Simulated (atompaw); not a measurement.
# A PAW (atompaw) potential for Pa, from input to tests

Aim: build the potential from the settings below, then test how well it stands in for the atom: scattering, ghost states and the plane-wave cutoff that it needs.

The numbers are computed with atompaw 4.2.0.5 (PBEsol, scalar-relativistic, spin-unpolarised reference atom).

## Step 1: Starting point

Typed settings, in words:

| Property | Result |
| --- | --- |
| element | protactinium (Pa, Z = 91) |
| type | PAW |
| frozen core | [Xe] 4f14 5d10 |
| valence charge | 13 |
| reference configuration | 5f2 6s2 6p6 6d1 7s2 7p0 |
| partial waves | 6s (bound): rc 2.20 bohr; 7s (bound): rc 3.00 bohr; 6p (bound): rc 2.95 bohr; 7p (bound, empty): rc 3.00 bohr; 6d (bound): rc 3.00 bohr; 6d channel at 4.75 Ry: rc 3.00 bohr; 5f (bound): rc 2.20 bohr; 5f channel at 1.55 Ry: rc 3.00 bohr |
| local potential | troulliermartins scheme with l = 4 at 0 Ry, radius 1.48 bohr |
| core correction | smooth core density matched at 1.55 bohr |
| augmentation charge | sinc compensation charge, radius 2.30 bohr; PAW radius 3.00 bohr; waves and projectors: custom polynom2 7 10 vanderbiltortho |

The outer shells as boxes (Hund's rule for the drawing; the calculation is spin-unpolarised):

```
[Xe] core
4f [↑↓][↑↓][↑↓][↑↓][↑↓][↑↓][↑↓]
5d [↑↓][↑↓][↑↓][↑↓][↑↓]
5f [↑ ][↑ ][  ][  ][  ][  ][  ]
6s [↑↓]
6p [↑↓][↑↓][↑↓]
6d [↑ ][  ][  ][  ][  ]
7s [↑↓]
7p [  ][  ][  ]
```

The nodes and maxima of the atom's own shells, from an earlier all-electron run, set the scale for the radii.

All-electron outer shells of the reference configuration (PBEsol, scalar-relativistic, ld1.x):

```
shell  level (eV)  outermost node (bohr)  outermost maximum (bohr)
   5p     -196.84                   0.41                      0.71
   5d      -93.07                   0.43                      0.82
   6s      -45.73                   0.80                      1.39
   6p      -22.42                   0.91                      1.65
   7s       -4.19                   1.79                      3.54
   6d       -2.39                   1.10                      2.46
   5f       -2.37                   0.45                      1.11
   7p       -1.14                   2.27                      4.96
```

## Step 2: The generation run

The input, Pa.input:

```
Pa 91
GGA-PBESOL scalarrelativistic loggrid 2001 logderivrange -5 5 251
7 7 6 5 0 0
7 1 0
6 2 1
5 3 2
0 0 0
c
c
c
c
c
v
v
c
c
c
c
v
v
c
c
c
v
c
v
3
3.00 2.30 1.48 1.55
n
n
y
4.75
n
y
1.55
n
custom polynom2 7 10 vanderbiltortho sinc
4 0 troulliermartins
2.20
3.00
2.95
3.00
3.00
3.00
2.20
3.00
PWSCFOUT
UPFDX 0.0125d0 UPFXMIN -7.d0 UPFZMESH 91.d0
END
```

Command:

```console
$ atompaw < Pa.input > Pa.log
```

What the program wrote to the file Pa (summary file):

```text
 Completed calculations for Pa (AE)

 Exchange-correlation type: GGA, Perdew-Burke-Ernzerhof modified (PBEsol)

 Radial integration grid is logarithmic 
 r0 =   7.6178356E-05 h =   6.9322304E-03   n =      2001 rmax =   8.0000000E+01

 Scalar relativistic calculation

 AEatom converged in  33 iterations
   nz     =  91.00
   delta  =       2.429401600669E-13

 All Electron Orbital energies:         
  n  l      occupancy      energy
  1  0      2.0000000E+00 -8.3066773E+03
  2  0      2.0000000E+00 -1.5466393E+03
  3  0      2.0000000E+00 -3.8896218E+02
  4  0      2.0000000E+00 -9.8334278E+01
  5  0      2.0000000E+00 -2.1654140E+01
  6  0      2.0000000E+00 -3.3611843E+00
  7  0      2.0000000E+00 -3.0825456E-01
  2  1      6.0000000E+00 -1.2890227E+03
  3  1      6.0000000E+00 -3.1728831E+02
  4  1      6.0000000E+00 -7.4922817E+01
  5  1      6.0000000E+00 -1.4467291E+01
  6  1      6.0000000E+00 -1.6475374E+00
  7  1      0.0000000E+00 -8.3911412E-02
  3  2      1.0000000E+01 -2.5423898E+02
  4  2      1.0000000E+01 -5.1067249E+01
  5  2      1.0000000E+01 -6.8404868E+00
  6  2      1.0000000E+00 -1.7539434E-01
  4  3      1.4000000E+01 -2.5643881E+01
  5  3      2.0000000E+00 -1.7436306E-01

 Total energy
   Total                    :   -54398.43303641430975

 ---
 Completed calculations for Pa (SC)

 Exchange-correlation type: GGA, Perdew-Burke-Ernzerhof modified (PBEsol)

 Radial integration grid is logarithmic 
 r0 =   7.6178356E-05 h =   6.9322304E-03   n =      2001 rmax =   8.0000000E+01

 Scalar relativistic calculation

 SCatom converged in   5 iterations
   nz     =  91.00
   delta  =       5.417709246030E-15

 Valence Electron Orbital energies:         
  n  l      occupancy      energy
   6  0      2.0000000E+00 -3.3611843E+00
   7  0      2.0000000E+00 -3.0825457E-01
   6  1      6.0000000E+00 -1.6475374E+00
   7  1      0.0000000E+00 -8.3911413E-02
   6  2      1.0000000E+00 -1.7539434E-01
   5  3      2.0000000E+00 -1.7436306E-01

 Total energy
   Total                    :   -54398.43303642963292
   Valence                  :     -982.31959079869443

 PAW parameters: 
       lmax =            3
         rc =    3.0133648230640806     
        irc =         1528
   rc_shape =    2.3154984147278763     
    rc_vloc =    1.4857858830784774     
    rc_core =    1.5596662993720960     
   Vloc: Norm-conserving Troullier-Martins with l= 4;e=   0.0000E+00
   Projector type: improved polynomial pseudization + Vanderbilt ortho.
   Sinc^2 compensation charge shape zeroed at   2.3155E+00

 Number of basis functions     8
 No.   n  nodes  l      Energy         Cp coeff         Occ
  1    6    5    0   -0.3361184E+01  0.1236494E+00  0.2000000E+01
  2    7    6    0   -0.3082546E+00  0.3925018E+01  0.2000000E+01
  3    6    4    1   -0.1647537E+01  0.1859220E+01  0.6000000E+01
  4    7    5    1   -0.8391141E-01  0.3903558E+01  0.0000000E+00
  5    6    3    2   -0.1753943E+00  0.2272669E+02  0.1000000E+01
  6  999    4    2    0.4750000E+01  0.1034732E+00  0.0000000E+00
  7    5    1    3   -0.1743631E+00 -0.3770273E+02  0.2000000E+01
  8  999    2    3    0.1550000E+01  0.2891390E+02  0.0000000E+00

 Eigenvalues of overlap operator (in the basis of projectors):
    1        2.22298100E-01
    2        6.21326926E-01
    3        1.27541298E+00
    4        2.34725016E+00
    5        3.82027984E+02
    6        6.53064605E+04
    7        3.64443330E+05
    8        1.18191593E+08

 Orbital leakage outside PAW augmentation regions
   orb  is_core?  %out_of_sphere
   1 0    T           0.00
   2 0    T           0.00
   3 0    T           0.00
   4 0    T          -0.00
   5 0    T           0.00
   6 0    F           0.68
   7 0    F          79.48
   2 1    T           0.00
   3 1    T           0.00
   4 1    T           0.00
   5 1    T           0.00
   6 1    F           5.06
   7 1    F          95.46
   3 2    T           0.00
   4 2    T           0.00
   5 2    T           0.00
   6 2    F          51.11
   4 3    T           0.00
   5 3    F           6.76

 Summary of PAW energies
   Total valence energy     :   -982.31583880587118
   Smooth energy            :    -23.82980592606432
   One center               :   -958.48603287980688
   Smooth kinetic           :     11.94382433126150
   Vloc energy              :    -30.72859878240324
   Smooth exch-corr         :    -14.82988368313878
   One-center xc            :   -897.20958849451597
```

Run time: 12 s. Hardware: 1 thread of AMD EPYC 9R14, shared host.

Partial waves on a coarse radial grid (AE all-electron, PS pseudo):

```csv
r (bohr),7p AE,7p PS
0.115,0.0566,-0.0001
0.231,-0.0666,-0.0004
0.346,-0.0447,-0.0009
0.462,0.0598,-0.0016
0.577,0.1160,-0.0025
0.692,0.1043,-0.0035
0.808,0.0485,-0.0046
0.923,-0.0222,-0.0057
1.038,-0.0888,-0.0068
1.154,-0.1419,-0.0076
1.269,-0.1768,-0.0081
1.385,-0.1943,-0.0081
1.500,-0.1962,-0.0072
1.615,-0.1852,-0.0052
1.731,-0.1640,-0.0016
1.846,-0.1356,0.0040
1.962,-0.1016,0.0121
2.077,-0.0646,0.0231
2.192,-0.0258,0.0375
2.308,0.0140,0.0559
2.423,0.0531,0.0781
2.538,0.0914,0.1041
2.654,0.1285,0.1336
2.769,0.1636,0.1649
2.885,0.1971,0.1972
3.000,0.2281,0.2281
```

## Step 3: Logarithmic derivatives

Taken from the files of the generation run. The phase is arctan(r·u′/u) with u = r·R, unwrapped, with energies in Ry. A pole is an energy at which the radial function vanishes at the test radius. The pseudo phase is shifted by a multiple of π to meet the all-electron one at the reference energy. Levels narrower than the energy grid can be missing from the poles. The last column is the largest difference on the grid between −1 and +1 Ry.

| channel | radius (bohr) | reference (Ry) | poles AE | poles PS | window around the reference with phases within 0.05 rad (Ry) | largest difference near zero (rad) |
| --- | --- | --- | --- | --- | --- | --- |
| s | 3.01 | -0.31 | -3.29, 2.64 | -3.29, 1.11 | below 0.0 | 0.211 |
| p | 3.01 | -0.08 | -1.37, 4.43 | -1.37, 3.19 | below 1.0 | 0.047 |
| d | 3.01 | -0.18 | 0.94 | -3.38, 1.02 | -2.8 to 3.0 | 0.020 |
| f | 3.01 | -0.17 | -0.03, 4.03 | -0.03, 3.08 | below 2.2 | 0.008 |

Phases (rad) along the scan:

```csv
E (Ry),s AE,s PS,f AE,f PS
-5.00,1.396,1.391,1.428,1.427
-4.52,1.379,1.374,1.421,1.420
-4.04,1.348,1.341,1.413,1.411
-3.56,1.177,1.164,1.403,1.402
-3.08,-1.701,-1.705,1.392,1.390
-2.60,-1.770,-1.777,1.377,1.375
-2.12,-1.815,-1.822,1.359,1.356
-1.64,-1.869,-1.877,1.332,1.329
-1.16,-1.952,-1.960,1.290,1.285
-0.68,-2.117,-2.122,1.188,1.182
-0.20,-2.568,-2.570,-0.867,-0.867
0.28,-3.686,-3.797,-1.777,-1.781
0.76,-4.303,-4.475,-1.938,-1.944
1.24,-4.512,-4.800,-2.205,-2.208
1.72,-4.611,-5.636,-3.057,-3.062
2.20,-4.672,-7.333,-4.132,-4.182
2.68,-4.716,-7.606,-4.462,-4.544
3.16,-4.752,-7.704,-4.594,-4.750
3.64,-4.787,-7.759,-4.668,-5.206
4.12,-4.826,-7.796,-4.721,-7.298
4.60,-4.873,-7.825,-4.767,-7.630
```

## Step 4: Cutoff and ghost test in a Bessel basis

A separate test, outside the generator: the pseudo-atom's Hamiltonian at the reference potential is diagonalised in spherical Bessel functions j_l(qr) that vanish at 20 bohr, with q² up to the cutoff.

All-electron valence levels (Ry): 6s -3.3612, 7s -0.3083, 6p -1.6475, 7p -0.0839, 6d -0.1754, 5f -0.1744. The lowest levels of each channel (Ry) by cutoff; the last column sums, over occupied levels, occupation times the distance from the level at 400 Ry. A positive value at high cutoff is not a bound level.

```csv
cutoff (Ry),s #1,s #2,s #3,p #1,p #2,p #3,d #1,d #2,f #1,Σ f·Δε (mRy)
8,-3.3603,-0.3079,0.0019,-1.6296,-0.0825,0.0509,-0.1631,0.0514,0.0922,655.7
12,-3.3607,-0.3081,0.0013,-1.6447,-0.0837,0.0506,-0.1737,0.0503,0.0914,551.4
18,-3.3612,-1.6701,-0.3081,-1.6459,-0.0837,0.0505,-0.1743,0.0502,-0.1365,87.1
25,-3.6885,-3.3612,-0.3082,-2.5097,-1.6461,-0.0838,-0.1751,0.0502,-0.1738,10.0
30,-5.3873,-3.3612,-0.3082,-3.9852,-1.6472,-0.0838,-0.1751,0.0500,-0.1739,3.3
40,-8.5123,-3.3612,-0.3083,-6.2097,-1.6473,-0.0838,-0.6466,-0.1752,-0.1741,2.2
50,-10.1748,-3.3612,-0.3083,-7.8641,-1.6475,-0.0838,-2.1072,-0.1754,-0.1741,1.1
60,-10.8962,-3.3612,-0.3083,-8.5945,-1.6475,-0.0838,-2.7783,-0.1754,-0.1741,0.9
80,-11.3482,-3.3612,-0.3083,-9.1646,-1.6475,-0.0838,-3.3131,-0.1754,-0.1742,0.4
400,-11.4094,-3.3612,-0.3083,-9.2364,-1.6475,-0.0838,-3.4613,-0.1754,-0.1744,0.0
```

The sum stays within 10 mRy from 30 Ry and within 1 mRy from 60 Ry. The sum leaves out empty levels, which can need more. Ghost test: ghost states, bound below the all-electron valence or empty levels of the same l: s at -155.2 eV, p at -125.7 eV, d at -47.1 eV.

## Step 5: What came out

```
                                                quantity                                              value
               cutoffs for 10 and 1 mRy, occupied levels                                    30 Ry and 60 Ry
                                            bound ghosts   s at -155.23 eV, p at -125.67 eV, d at -47.09 eV
largest phase difference near zero energy, channels read                                          0.211 rad
         lowest eigenvalue of the overlap (Bessel basis)                                          0.337 (s)
        share of valence orbitals outside the PAW sphere  6s 1 %, 7s 79 %, 6p 5 %, 7p 95 %, 6d 51 %, 5f 7 %
                                                UPF file                                            written
```

A bound ghost (s, p, d) makes it unfit for use: electrons can fall into a state that the atom doesn't have. By its cutoff, 30 Ry for the looser tolerance, it is soft on the atom at that tolerance. Near zero energy the largest phase difference among the channels read is 0.21 rad, in the s channel. In the s channel the atom's pole at 2.64 Ry sits lower, at 1.11 Ry, in the pseudo curve. The pseudo curves have a pole with no partner nearby in the atom's: d at -3.38 Ry.
